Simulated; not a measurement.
# TbBr3: what a guessed cell relaxes into, part 2 of 2

The task: take a trial cell of TbBr3 to zero force and stress.

DFT PBE, scalar-relativistic, plane waves, PAW; 4f electrons in the core of a trivalent norm-conserving potential. The steps go on from the part before.

### Step 4. Final relaxation

The end of the coarse run is made exact in the group found at a tolerance of 0.06 Å and reduced to its primitive cell.

input.yaml reads:

```yaml
crystal:
  lattice:
    - [-3.1560787465, 3.1560787465, 3.1560787465]
    - [3.1560787465, -3.1560787465, 3.1560787465]
    - [3.1560787465, 3.1560787465, -3.1560787465]
  atoms:
    - { symbol: Tb, position: [0.0, 0.0, 0.0] }
    - { symbol: Br, position: [0.0, 0.5, 0.5] }
    - { symbol: Br, position: [0.5, 0.0, 0.5] }
    - { symbol: Br, position: [0.5, 0.5, 0.0] }
basis:
  ecutwfc: 690
kpoints:
  mp_grid: { grid: [8, 8, 8] }
hamiltonian:
  xc: pbe
  pseudopotentials:
    kind: paw
    paw: { Tb: "pseudopotentials/pbe/nc/lanthanide_3plus/Tb.nc.paw" }
scf:
  occupations: { method: gaussian, width: 0.01 }
output:
  forces: true
  stress: true
  eigenvalues: true
relax:
  adjacent_minimum: "off"
  f_tol: 0.01
  max_steps: 80
  cell: { stress_tol: 0.05 }
```

Launch:

```console
dft run input.yaml --threads 1 --pin off --max-ram 2560MiB --backend cpu --events-out ev --progress --plain --runs-dir out
```

The program printed, cut to the lines that bear on the results:

```text
Warning: RAYON_NUM_THREADS=1 ignored (pool sized by the plan → 1); use --threads N
Tb: read from a norm-conserving record beside PAW files; such a site has no one-centre terms, and under a hybrid no exact exchange with its core (scaled_semilocal), whatever hamiltonian.pseudopotentials.frozen_core_exchange says
[...]
Pseudopotentials: kind: paw
Pseudopotential: Tb, nc, valence charge 11, recommended cutoff 680.284656 eV (normal), <dir>
Pseudopotential: Br, paw, valence charge 7, recommended cutoff 420 eV (normal), Br.paw
Functional definition: PBE
[...]
Crystal: 4 atoms, lattice volume = 125.749 Å³
Basis set: ecut = 690 eV, 5233 PW (Γ), exchange–correlation on 96×96×96 points (8 copies of the dense FFT grid, shifted against one another)
Bands: 20, of which v1, the nominal top of the filled ones, is band 16 counted from 1 (15 counted from 0)
Symmetry: 48 space group operations
[...]
  P = ⅓ Tr σ = 0.0244 GPa (0.244 kbar)
--- Band table (eV; the first three rows and the last of 29) ---
  k-point 0: bands = ["-42.7621", "-19.2635", "-19.2635", "-19.2635", "-9.5740", "-8.3088", "-8.3088", "1.7425", "1.7425", "1.7425", "2.5280", "2.5280", "2.5280", "5.8812", "5.8812", "5.8812", "6.2082", "6.2082", "6.2082", "6.5010"]
[...]
--- Relaxed structure (2 steps of the walk, 2 accepted, 1 SCFs on fresh bases) ---
  F+E_penalty+E_count = -9513.41357146 eV   max|allowed force component| = 6.766e-30 eV/Å   (the final SCF, on the basis selected at the relaxed cell)
  cell:  # Å, volume = 125.3362 Å³
    - [-3.1526241647898803, 3.1526241647898803, 3.1526241647898803]
    - [3.1526241647898803, -3.1526241647898803, 3.1526241647898803]
    - [3.1526241647898803, 3.1526241647898803, -3.1526241647898803]
  atoms:
    - { symbol: Tb, position: [4.618430375465399e-37, -5.66130175057049e-37, -3.823861708718665e-37] }
    - { symbol: Br, position: [-3.019674477123888e-36, 0.5, 0.5] }
    - { symbol: Br, position: [0.5, -1.2400961160758272e-35, 0.5] }
    - { symbol: Br, position: [0.5, 0.5, -1.3697945110478319e-35] }
```

Run time: 50 s. Hardware: 1 thread of Arm Neoverse N1, shared host; peak memory 0.47 GiB.

The steps of the relaxation:

| step | energy from step 1 (eV/cell) | largest force component (eV/Å) | pressure (GPa) | volume (Å³) |
| --- | --- | --- | --- | --- |
| 1 | 0.0000 | 0.0000 | -0.10 | 125.75 |
| 2 | -0.0001 | 0.0000 | 0.02 | 125.34 |
| 3 | -0.0001 | 0.0000 | 0.02 | 125.34 |

Step 1 is the start. Step 3 repeats the geometry before it on a plane-wave basis chosen anew for that cell, so its energy need not be comparable with the rows above.

Lengths and angles in the start's conventional setting:

|  | before | after | change |
| --- | --- | --- | --- |
| a (Å) | 6.312 | 6.305 | -0.1 % |
| b (Å) | 6.312 | 6.305 | -0.1 % |
| c (Å) | 6.312 | 6.305 | -0.1 % |
| volume (Å³/atom) | 31.44 | 31.33 | -0.3 % |
| shortest distance (Å) | 3.156 | 3.153 | -0.1 % |
| space group (0.01 Å) | Im-3m | Im-3m | same |

Forces and stress were held to the start's 48 operations: a distortion of lower symmetry was not tested.

### Step 5. The same system, input altered

input.yaml reads:

```yaml
crystal:
  lattice:
    - [-3.1526241648, 3.1526241648, 3.1526241648]
    - [3.1526241648, -3.1526241648, 3.1526241648]
    - [3.1526241648, 3.1526241648, -3.1526241648]
  atoms:
    - { symbol: Tb, position: [0.0, 0.0, 0.0] }
    - { symbol: Br, position: [0.0, 0.5, 0.5] }
    - { symbol: Br, position: [0.5, 0.0, 0.5] }
    - { symbol: Br, position: [0.5, 0.5, 0.0] }
basis:
  ecutwfc: 690
kpoints:
  mp_grid: { grid: [8, 8, 8] }
hamiltonian:
  xc: pbe
  pseudopotentials:
    kind: paw
    paw: { Tb: "pseudopotentials/pbe/nc/lanthanide_3plus/Tb.nc.paw" }
scf:
  occupations: { method: methfessel_paxton, width: 5.0 }
  max_iter: 80
output:
  forces: true
  eigenvalues: true
  stress: true
```

Launch:

```console
dft run input.yaml --threads 1 --pin off --max-ram 2560MiB --backend cpu --events-out ev --progress --plain --runs-dir out
```

The program printed, cut to the lines that bear on the results:

```text
Warning: RAYON_NUM_THREADS=1 ignored (pool sized by the plan → 1); use --threads N
Tb: read from a norm-conserving record beside PAW files; such a site has no one-centre terms, and under a hybrid no exact exchange with its core (scaled_semilocal), whatever hamiltonian.pseudopotentials.frozen_core_exchange says
band count auto-derived: 59, from the close of a first SCF at 20 (N_el = 32.0; filled up to band 16; 20 by the electrons, moments and atoms)
[...]
[... 4 set-up lines as earlier in the session ...]
[...]
Crystal: 4 atoms, lattice volume = 125.336 Å³
Basis set: ecut = 690 eV, 5233 PW (Γ), exchange–correlation on 96×96×96 points (8 copies of the dense FFT grid, shifted against one another)
[...]
Free energy (F): -9512.072837 eV
[...]
E sigma→0 (E₀):  -9512.311746 eV
Entropy (-TS):   0.955635 eV (238.909 meV/atom)
Fermi energy:    6.169891 eV
Step filling:    the computed levels leave a gap of 1.7562 eV = 0.4 smearing widths at the electron count; against every level under it full and every level over it empty, smearing changes F+E_penalty+E_count by +2611.165 meV and its σ→0 estimate by +2372.257 meV
[...]
--- Forces (eV/Å), atoms counted from 1 ---
  atom   1  Tb    -0.00000000     0.00000000     0.00000000
  atom   2  Br     0.00000000    -0.00000000    -0.00000000
  atom   3  Br     0.00000000     0.00000000     0.00000000
  atom   4  Br     0.00000000    -0.00000000     0.00000000
[...]
--- Stress (GPa, compression-positive) ---
       -0.183720       0.000000      -0.000000
       -0.000000      -0.183720      -0.000000
        0.000000       0.000000      -0.183720
  P = ⅓ Tr σ = -0.1837 GPa (-1.837 kbar)
--- Band table (eV; the first three rows and the last of 29) ---
[...]
```

Wall time 62 s (1 thread of Arm Neoverse N1, shared host); peak memory 0.6 GiB.

### Step 6. A look at that input

The run converged and reported no error, with warnings (mixed paw set). That alone doesn't make the input a sound one.

Look at the input: scf.occupations.method is methfessel_paxton; scf.occupations.width is 5.0. The width is far wider than usual, so occupations near the Fermi level are blurred and the entropy term grows.

To undo it: set scf.occupations.method to gaussian and scf.occupations.width to 0.01.

| run | ending | energy change | pressure (GPa) | gap (eV) | force (eV/Å) | cycles | time |
| --- | --- | --- | --- | --- | --- | --- | --- |
| step 4 | converged | 0 | 0.0 | 0.26 | 0.00 | - | 50 s |
| altered | converged | +275.5 meV/atom (σ→0) | -0.2 | 1.76 | 0.00 | 15 | 62 s |

Changing the smearing moves the energy by +275.5 meV/atom (σ→0 values), and the gap on the mesh goes from 0.26 to 1.76 eV.

### Step 7. What came out

This closing draws on all 2 parts. Changes of volume or cell count from the first structure of part 1.

```
                              quantity                                                                      value
symmetry at the end (tolerance 0.02 Å)                                                space group Im-3m (No. 229)
                     conventional cell  a = 6.305 Å, b = 6.305 Å, c = 6.305 Å, α = 90.00°, β = 90.00°, γ = 90.00°
                                volume                                                              31.33 Å³/atom
              energy over the elements                                                              -0.85 eV/atom
                       gap on the mesh                                                                    0.26 eV
```

What this shows: The space group Im-3m (No. 229) is kept, and the volume per atom shrinks by 19.2 % from the first guess. It lies below the elements, which doesn't yet make it stable: competing phases were not computed in this session. No finished test with a distortion of lower symmetry is shown, so the end may be a saddle point. Spin-orbit coupling is left out, which matters for the bands of Tb. The lanthanide's 4f electrons sit in the core of its potential, so it is trivalent by construction and shows no f bands or moments.
